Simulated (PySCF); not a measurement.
**SnCl2 (SMILES [Cl][Sn][Cl]) at CCSD(T)/STO-3G**

What is the energy change on altering one bond length of SnCl2 at CCSD(T)/STO-3G? The job is set up through a Python script.

The calculation is run with PySCF 2.14.0.

12 further runs of the same task are left out: 3 that didn't finish, 9 set aside as unsound or not needed.

### 1 The system as given

The species is SnCl2 (3 atoms), meant as a singlet with charge 0. SMILES: `[Cl][Sn][Cl]`. The coordinates come from a PBE0-D4/def2-TZVP relaxation.

Bond lengths: Cl1–Sn2 2.363 Å, Sn2–Cl3 2.363 Å. Angles: Cl1–Sn2–Cl3 98.4°.

### 2 The energy at CCSD(T)/STO-3G

run.py reads:

```python
from pyscf import gto, cc

mol = gto.M(
    atom=[
    ('Cl', (1.154200, 1.220700, 0.756000)),
    ('Sn', (-0.796900, 0.518900, -0.376600)),
    ('Cl', (-0.368200, -1.804500, -0.392600)),
],
    max_memory=1860,
    verbose=4,
    basis='sto-3g',
)

mf = mol.RHF()
mf.conv_tol = 1e-10
mf.kernel()
if not mf.converged:
    mf = mf.newton().run(mf.mo_coeff, mf.mo_occ)

mycc = cc.CCSD(mf, frozen=28)
mycc.kernel()
e_t = mycc.ccsd_t()
e_final = mycc.e_tot + e_t
print('Final energy', e_final)
```

Run with:

```sh
OMP_NUM_THREADS=1 python run.py
```

The log of the run:

```text
PySCF version 2.14.0

[INPUT] num. atoms = 3
[INPUT] num. electrons = 84
[INPUT] charge = 0
[INPUT] spin (= nelec alpha-beta = 2S) = 0
[INPUT] symmetry False subgroup None
[INPUT] Mole.unit = angstrom
[INPUT] Symbol           X                Y                Z      unit          X                Y                Z       unit  Magmom
[INPUT]  1 Cl     1.154200000000   1.220700000000   0.756000000000 AA    2.181121892973   2.306788680257   1.428632950171 Bohr   0.0
[INPUT]  2 Sn    -0.796900000000   0.518900000000  -0.376600000000 AA   -1.505922748666   0.980578886037  -0.711670858511 Bohr   0.0
[INPUT]  3 Cl    -0.368200000000  -1.804500000000  -0.392600000000 AA   -0.695797159065  -3.410010791778  -0.741906476504 Bohr   0.0

nuclear repulsion = 423.522351831536
number of shells = 21
number of NR pGTOs = 135
number of NR cGTOs = 45
basis = sto-3g
ecp = {}

[... 35 lines left out ...]
converged SCF energy = -6872.58802421055
[... 12 lines left out ...]
Init t2, MP2 energy = -6872.61949390528  E_corr(MP2) -0.0314696947292846
[... 11 lines left out ...]
CCSD converged
[... 2 lines left out ...]
Final energy -6872.632735792568
```

Wall time 0.56 s (1 thread of AMD EPYC 9R45 (Zen 5), shared host); peak memory 0.12 GiB.

### 3 The distorted shape, same level

input.py reads:

```python
from pyscf import gto, scf, cc

molecule = gto.Mole()
molecule.atom = '''
Cl     1.533025     5.819236     1.452821
Sn    -2.154019     4.493026    -0.687482
Cl    -0.695797    -3.410011    -0.741906
'''
molecule.max_memory = 1860
molecule.unit = 'bohr'
molecule.verbose = 3
molecule.basis = 'sto-3g'
molecule.charge = 0
molecule.build()

mf = scf.RHF(molecule)
mf.conv_tol = 1e-10
mf.kernel()
if not mf.converged:
    mf = mf.newton().run(mf.mo_coeff, mf.mo_occ)

mycc = cc.CCSD(mf, frozen=28)
mycc.kernel()
e_t = mycc.ccsd_t()
e_final = mycc.e_tot + e_t
print(f'total energy: {e_final:.8f} hartree')
```

Run with:

```sh
OMP_NUM_THREADS=1 python input.py
```

The log of the run:

```text
converged SCF energy = -6872.3798944384
E(CCSD) = -6872.470129862925  E_corr = -0.09023542452073802
CCSD(T) correction = -0.00703885436449347
total energy: -6872.47716872 hartree
```

It took 0.58 s on 1 thread of AMD EPYC 9R45 (Zen 5), shared host; peak memory 0.11 GiB.

### 4 Outcome

At CCSD(T)/STO-3G, 28 core orbitals frozen:

| quantity | value |
| --- | --- |
| first shape: total energy | -6872.63274 Eh |
| first shape: dipole moment (Hartree–Fock density) | 3.75 D |
| first shape: HOMO energy (Hartree–Fock orbitals) | -7.10 eV |
| first shape: LUMO energy (Hartree–Fock orbitals) | 2.76 eV |
| first shape: HOMO–LUMO gap (Hartree–Fock orbitals) | 9.86 eV |
| first shape: correlation energy (28 core orbitals frozen) | -44.7 mEh |
| first shape: (T) correction | -1.74 mEh |
| first shape: T1 diagnostic | 0.009 |
| distorted shape: total energy | -6872.47717 Eh |
| distorted shape: dipole moment (Hartree–Fock density) | 13.56 D |
| distorted shape: HOMO energy (Hartree–Fock orbitals) | -4.02 eV |
| distorted shape: LUMO energy (Hartree–Fock orbitals) | 0.41 eV |
| distorted shape: HOMO–LUMO gap (Hartree–Fock orbitals) | 4.43 eV |
| distorted shape: correlation energy (28 core orbitals frozen) | -97.3 mEh |
| distorted shape: (T) correction | -7.04 mEh |
| distorted shape: T1 diagnostic | 0.120 |
| energy change with the Sn2–Cl3 bond stretched from 2.363 to 4.253 Å | 4.233 eV |

In words: One bond (distorted shape) is far stretched, which a spin-restricted single reference describes badly; perturbation theory on it can break down and give far too much correlation. With the Sn2–Cl3 bond stretched from 2.363 to 4.253 Å the energy rises by 4.23 eV (408 kJ/mol). The first shape isn't relaxed at this level, so the change isn't measured from a minimum. A restricted reference can't describe the breaking bond well at this length. The minimal basis adds a large error of its own. Mulliken charges (first shape) of the mean-field density run from -0.46 on Cl1 to +0.92 on Sn2; they depend strongly on the basis. The triples (first shape) make up 3.9 % of the correlation energy. Relativity is left out (first shape) although the molecule holds a heavy atom. The T1 diagnostic (distorted shape) of 0.120 is above the customary mark for such species, so a single reference may not serve.
